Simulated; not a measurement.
**The series with 37 electrons, Rb to Bk⁶⁰⁺**

What does a rising nuclear charge do to the levels of a fixed set of electrons? The series is run ion by ion, all in [Kr] 5s1.

Program: a radial shooting solver on a logarithmic mesh, Libxc functionals. Level of theory: Dirac Kohn-Sham, PBE, spin-unpolarised, spherical densities, point nucleus. These are calculated values, not measurements, unless marked.

## 1. The system

| Property | Result |
| --- | --- |
| electrons | 37 |
| ions | Rb, Zr³⁺, Tc⁶⁺, Pd⁹⁺, In¹²⁺, Te¹⁵⁺, Cs¹⁸⁺, Ce²¹⁺, Pm²⁴⁺, Gd²⁷⁺, Ho³⁰⁺, Yb³³⁺, Ta³⁶⁺, Os³⁹⁺, Au⁴²⁺, Pb⁴⁵⁺, At⁴⁸⁺, Ra⁵¹⁺, Pa⁵⁴⁺, Pu⁵⁷⁺, Bk⁶⁰⁺ |
| configuration | [Kr] 5s1 |

The outer shells:

[Kr] 5s1
```
[Kr] core
5s [↑ ]
```

In the logs a row gives level, spin channel, occupation and eigenvalue; Etot, Ekin, Encl (electron-nucleus), Eh (Hartree) and Exc are energies, all in hartree; err is the last residual, it the number of iterations.

## 2. Rb

Input:

```text
Z 37
configuration [Kr] 5s1
relativity Dirac
functional pbe,pbe
spin unpolarised
j_filling energy
nucleus point
c 137.035999084
```

Log:

```text
1s1/2   1   2.0000        -552.26968009
2s1/2   1   2.0000         -73.76149113
2p1/2   1   2.0000         -66.89901535
2p3/2   1   4.0000         -64.66524426
3s1/2   1   2.0000         -10.94610309
3p1/2   1   2.0000          -8.48781536
3p3/2   1   4.0000          -8.15228512
3d3/2   1   4.0000          -3.85257910
3d5/2   1   6.0000          -3.79562185
4s1/2   1   2.0000          -1.17161363
4p1/2   1   2.0000          -0.60843289
4p3/2   1   4.0000          -0.57614509
5s1/2   1   1.0000          -0.08200183
Etot -2981.4526953015825
Ekin 3066.396071529366
Encl -7198.824510993338
Eh 1251.7774890720407
Exc -100.80174490965163
err 5.288165032310716e-09
it 14
```

Highest occupied level: 5s1/2 at -2.231 eV.

Radial moments (bohr):

```
level  occupation  energy (eV)     <r>  outermost maximum (interpolated)  90 % within  nodes
3p1/2           2      -230.97  0.5116                             0.441        0.779      1
3p3/2           4      -221.83  0.5221                             0.449        0.794      1
3d3/2           4      -104.83  0.5231                             0.392        0.852      0
3d5/2           6      -103.28  0.5269                             0.394        0.858      0
4s1/2           2      -31.881   1.456                              1.26         2.15      3
4p1/2           2      -16.556   1.701                              1.41         2.58      2
4p3/2           4      -15.678   1.740                              1.44         2.64      2
5s1/2           1       -2.231   5.247                              4.37         7.91      4
```

Radial density 4πr²ρ:

```
r (bohr)  4πr²ρ (e/bohr)
 0.00184           1.621
 0.00287           3.556
 0.00450           7.471
 0.00709           14.84
  0.0111           26.16
  0.0174           39.21
  0.0274           46.39
  0.0429           41.80
  0.0672           39.49
   0.106           53.03
   0.166           48.41
   0.260           31.57
   0.410           39.33
   0.641           22.32
    1.00           7.463
    1.58           5.648
    2.48           1.671
    3.88          0.3271
    6.12          0.1541
    9.58         0.02293
```

## 3. Zr³⁺

Changes since step 2:

```diff
@@ -1,3 +1,3 @@
-Z 37
-configuration [Kr] 5s1
+Z 40
+configuration [Kr] 5s1 4d0 5p0
 relativity Dirac
```

Log:

```text
1s1/2   1   2.0000        -655.95838380
2s1/2   1   2.0000         -91.91015542
2p1/2   1   2.0000         -84.23269297
2p3/2   1   4.0000         -81.07772187
3s1/2   1   2.0000         -16.05603486
3p1/2   1   2.0000         -13.19886109
3p3/2   1   4.0000         -12.69618704
3d3/2   1   4.0000          -7.66201514
3d5/2   1   6.0000          -7.57011612
4s1/2   1   2.0000          -3.14184058
4p1/2   1   2.0000          -2.35753420
4p3/2   1   4.0000          -2.28789639
5s1/2   1   1.0000          -0.95523143
4d3/2   1   0.0000          -1.14781120
4d5/2   1   0.0000          -1.14029488
5p1/2   1   0.0000          -0.76018046
5p3/2   1   0.0000          -0.74787624
Etot -3597.2214352912238
Ekin 3717.669059072595
Encl -8638.241600777548
Eh 1436.492418497743
Exc -113.14131208401346
err 2.4820226258508294e-09
it 14
```

Highest occupied level: 5s1/2 at -25.993 eV.

## 4. Tc⁶⁺

Changes since step 3:

```diff
@@ -1,2 +1,2 @@
-Z 40
+Z 43
 configuration [Kr] 5s1 4d0 5p0
```

Log:

```text
1s1/2   1   2.0000        -769.93247143
2s1/2   1   2.0000        -112.79342364
2p1/2   1   2.0000        -104.27332299
2p3/2   1   4.0000         -99.92824619
3s1/2   1   2.0000         -22.43141712
3p1/2   1   2.0000         -19.15986418
3p3/2   1   4.0000         -18.43064671
3d3/2   1   4.0000         -12.65278512
3d5/2   1   6.0000         -12.51217462
4s1/2   1   2.0000          -5.84161125
4p1/2   1   2.0000          -4.83310023
4p3/2   1   4.0000          -4.70728263
5s1/2   1   1.0000          -2.32528003
4d3/2   1   0.0000          -3.12164512
4d5/2   1   0.0000          -3.10331792
5p1/2   1   0.0000          -2.00374809
5p3/2   1   0.0000          -1.97203060
Etot -4277.348090219115
Ekin 4443.9816634049785
Encl -10212.468155526523
Eh 1616.5819745859033
Exc -125.44357268347376
err 9.995025023114322e-10
it 15
```

The top filled level is 5s1/2, -63.274 eV.

## 5. Pd⁹⁺

Changes since step 4:

```diff
@@ -1,2 +1,2 @@
-Z 43
+Z 46
 configuration [Kr] 5s1 4d0 5p0
```

Log:

```text
1s1/2   1   2.0000        -894.31949793
2s1/2   1   2.0000        -136.37857165
2p1/2   1   2.0000        -126.98813581
2p3/2   1   4.0000        -121.13120080
3s1/2   1   2.0000         -29.99124070
3p1/2   1   2.0000         -26.29149333
3p3/2   1   4.0000         -25.26283867
3d3/2   1   4.0000         -18.73439344
3d5/2   1   6.0000         -18.52809021
4s1/2   1   2.0000          -9.19837363
4p1/2   1   2.0000          -7.96308423
4p3/2   1   4.0000          -7.75758678
5s1/2   1   1.0000          -4.12479214
4d3/2   1   0.0000          -5.75060501
4d5/2   1   0.0000          -5.71625680
5p1/2   1   0.0000          -3.67925104
5p3/2   1   0.0000          -3.61799667
Etot -5022.482593962646
Ekin 5248.211570520696
Encl -11928.12110795388
Eh 1795.2188693075318
Exc -137.79192583699256
err 7.738687737530897e-09
it 14
```

The top filled level is 5s1/2, -112.24 eV.

## 6. In¹²⁺

Changes since step 5:

```diff
@@ -1,2 +1,2 @@
-Z 46
+Z 49
 configuration [Kr] 5s1 4d0 5p0
```

Log:

```text
1s1/2   1   2.0000       -1029.32691081
2s1/2   1   2.0000        -162.69900138
2p1/2   1   2.0000        -152.40965174
2p3/2   1   4.0000        -144.65956301
3s1/2   1   2.0000         -38.71912635
3p1/2   1   2.0000         -34.57811045
3p3/2   1   4.0000         -33.16182495
3d3/2   1   4.0000         -25.87682126
3d5/2   1   6.0000         -25.58429137
4s1/2   1   2.0000         -13.19392584
4p1/2   1   2.0000         -11.72868745
4p3/2   1   4.0000         -11.41450230
5s1/2   1   1.0000          -6.33478137
4d3/2   1   0.0000          -8.99770027
4d5/2   1   0.0000          -8.94073462
5p1/2   1   0.0000          -5.76502592
5p3/2   1   0.0000          -5.66155920
Etot -5833.518124817519
Ekin 6133.82561840688
Encl -13790.686211563021
Eh 1973.5691683553023
Exc -150.2267000166796
err 5.941947282730517e-09
it 14
```

5s1/2 is the highest filled level (-172.38 eV).

## 7. Te¹⁵⁺

Changes since step 6:

```diff
@@ -1,2 +1,2 @@
-Z 49
+Z 52
 configuration [Kr] 5s1 4d0 5p0
```

Log:

```text
1s1/2   1   2.0000       -1175.20361037
2s1/2   1   2.0000        -191.81262146
2p1/2   1   2.0000        -180.59426997
2p3/2   1   4.0000        -170.50274542
3s1/2   1   2.0000         -48.61886921
3p1/2   1   2.0000         -44.02362339
3p3/2   1   4.0000         -42.11417971
3d3/2   1   4.0000         -34.06684696
3d5/2   1   6.0000         -33.66365013
4s1/2   1   2.0000         -17.82434019
4p1/2   1   2.0000         -16.12534447
4p3/2   1   4.0000         -15.66714562
5s1/2   1   1.0000          -8.94836319
4d3/2   1   0.0000         -12.84680799
4d5/2   1   0.0000         -12.75913129
5p1/2   1   0.0000          -8.25313832
5p3/2   1   0.0000          -8.09183180
Etot -6711.519156571563
Ekin 7104.854810624243
Encl -15805.880791223033
Eh 2152.282922608375
Exc -162.77609858114857
err 4.150867992401786e-09
it 14
```

5s1/2 is the highest filled level (-243.50 eV).

## 8. Cs¹⁸⁺

Changes since step 7:

```diff
@@ -1,2 +1,2 @@
-Z 52
+Z 55
 configuration [Kr] 5s1 4d0 5p0
```

Log:

```text
1s1/2   1   2.0000       -1332.23448965
2s1/2   1   2.0000        -223.79373847
2p1/2   1   2.0000        -211.61424926
2p3/2   1   4.0000        -198.65770830
3s1/2   1   2.0000         -59.70480773
3p1/2   1   2.0000         -54.64204991
3p3/2   1   4.0000         -52.11431310
3d3/2   1   4.0000         -43.29872121
3d5/2   1   6.0000         -42.75614799
4s1/2   1   2.0000         -23.09227965
4p1/2   1   2.0000         -21.15511372
4p3/2   1   4.0000         -20.51038718
5s1/2   1   1.0000         -11.96397950
4d3/2   1   0.0000         -17.28992630
4d5/2   1   0.0000         -17.16180126
5p1/2   1   0.0000         -11.14145758
5p3/2   1   0.0000         -10.90331319
Etot -7657.706359761095
Ekin 8165.940419587688
Encl -17979.981298981395
Eh 2331.7982526541477
Exc -175.46373302153677
err 3.118469795344127e-09
it 14
```

The top filled level is 5s1/2, -325.56 eV.

## 9. Ce²¹⁺

Changes since step 8:

```diff
@@ -1,2 +1,2 @@
-Z 55
+Z 58
 configuration [Kr] 5s1 4d0 5p0
```

Log:

```text
1s1/2   1   2.0000       -1500.74082454
2s1/2   1   2.0000        -258.73075946
2p1/2   1   2.0000        -245.55544537
2p3/2   1   4.0000        -229.12567694
3s1/2   1   2.0000         -71.99839578
3p1/2   1   2.0000         -66.45420149
3p3/2   1   4.0000         -63.16087899
3d3/2   1   4.0000         -53.57074643
3d5/2   1   6.0000         -52.85544635
4s1/2   1   2.0000         -29.00437468
4p1/2   1   2.0000         -26.82403347
4p3/2   1   4.0000         -25.94211825
5s1/2   1   1.0000         -15.38307271
4d3/2   1   0.0000         -22.32312358
4d5/2   1   0.0000         -22.14301304
5p1/2   1   0.0000         -14.43102631
5p3/2   1   0.0000         -14.09321823
Etot -8673.458247579336
Ekin 9322.411141287252
Encl -20320.0090664574
Eh 2512.451276033463
Exc -188.31159844264738
err 2.4579054115201626e-09
it 14
```

5s1/2 is the highest filled level (-418.59 eV).

## 10. Pm²⁴⁺

Changes since step 9:

```diff
@@ -1,2 +1,2 @@
-Z 58
+Z 61
 configuration [Kr] 5s1 4d0 5p0
```

Log:

```text
1s1/2   1   2.0000       -1681.08291375
2s1/2   1   2.0000        -296.72588900
2p1/2   1   2.0000        -282.51700770
2p3/2   1   4.0000        -261.91063352
3s1/2   1   2.0000         -85.52683617
3p1/2   1   2.0000         -79.48637709
3p3/2   1   4.0000         -75.25514486
3d3/2   1   4.0000         -64.88373299
3d5/2   1   6.0000         -63.95733313
4s1/2   1   2.0000         -35.57014787
4p1/2   1   2.0000         -33.14102191
4p3/2   1   4.0000         -31.96203945
5s1/2   1   1.0000         -19.20909715
4d3/2   1   0.0000         -27.94482761
4d5/2   1   0.0000         -27.69923237
5p1/2   1   0.0000         -18.12496370
5p3/2   1   0.0000         -17.66033144
Etot -9760.320930156178
Ekin 10580.38572629025
Encl -22833.8909008407
Eh 2694.525826072713
Exc -201.34158167844106
err 1.9991853030420876e-09
it 14
```

The top filled level is 5s1/2, -522.71 eV.

## 11. Gd²⁷⁺

Changes since step 10:

```diff
@@ -1,2 +1,2 @@
-Z 61
+Z 64
 configuration [Kr] 5s1 4d0 5p0
```

Log:

```text
1s1/2   1   2.0000       -1873.66408966
2s1/2   1   2.0000        -337.89579208
2p1/2   1   2.0000        -322.61201437
2p3/2   1   4.0000        -297.01852304
3s1/2   1   2.0000        -100.32259988
3p1/2   1   2.0000         -93.76991101
3p3/2   1   4.0000         -88.40015618
3d3/2   1   4.0000         -77.24020844
3d5/2   1   6.0000         -76.05892179
4s1/2   1   2.0000         -42.80155708
4p1/2   1   2.0000         -40.11740034
4p3/2   1   4.0000         -38.57104955
5s1/2   1   1.0000         -23.44705862
4d3/2   1   0.0000         -34.15498371
4d5/2   1   0.0000         -33.82827499
5p1/2   1   0.0000         -22.22795849
5p3/2   1   0.0000         -21.60443947
Etot -10920.023388683083
Ekin 11946.902968128321
Encl -25530.629465434922
Eh 2878.2795103617677
Exc -214.57640173824916
err 1.6608202661004053e-09
it 14
```

5s1/2 is the highest filled level (-638.03 eV).

## 12. Ho³⁰⁺

Changes since step 11:

```diff
@@ -1,2 +1,2 @@
-Z 64
+Z 67
 configuration [Kr] 5s1 4d0 5p0
```

Log:

```text
1s1/2   1   2.0000       -2078.93590582
2s1/2   1   2.0000        -382.37288755
2p1/2   1   2.0000        -365.96871325
2p3/2   1   4.0000        -334.45679024
3s1/2   1   2.0000        -116.42340790
3p1/2   1   2.0000        -109.34116258
3p3/2   1   4.0000        -102.60026974
3d3/2   1   4.0000         -90.64397463
3d5/2   1   6.0000         -89.15819771
4s1/2   1   2.0000         -50.71283544
4p1/2   1   2.0000         -47.76671666
4p3/2   1   4.0000         -45.77090844
5s1/2   1   1.0000         -28.10330150
4d3/2   1   0.0000         -40.95459717
4d5/2   1   0.0000         -40.52884345
5p1/2   1   0.0000         -26.74603245
5p3/2   1   0.0000         -25.92602203
Etot -12154.497623898602
Ekin 13430.084443618223
Encl -28420.500866944778
Eh 3063.9591214396146
Exc -228.0403220116625
err 1.7108768954561098e-09
it 14
```

5s1/2 is the highest filled level (-764.73 eV).

(Part 1 of 2 ends here.)

Time and hardware: 21 timed runs behind this needed 0.14 to 0.17 s of wall time each (median 0.15 s), on one thread (processor not recorded).
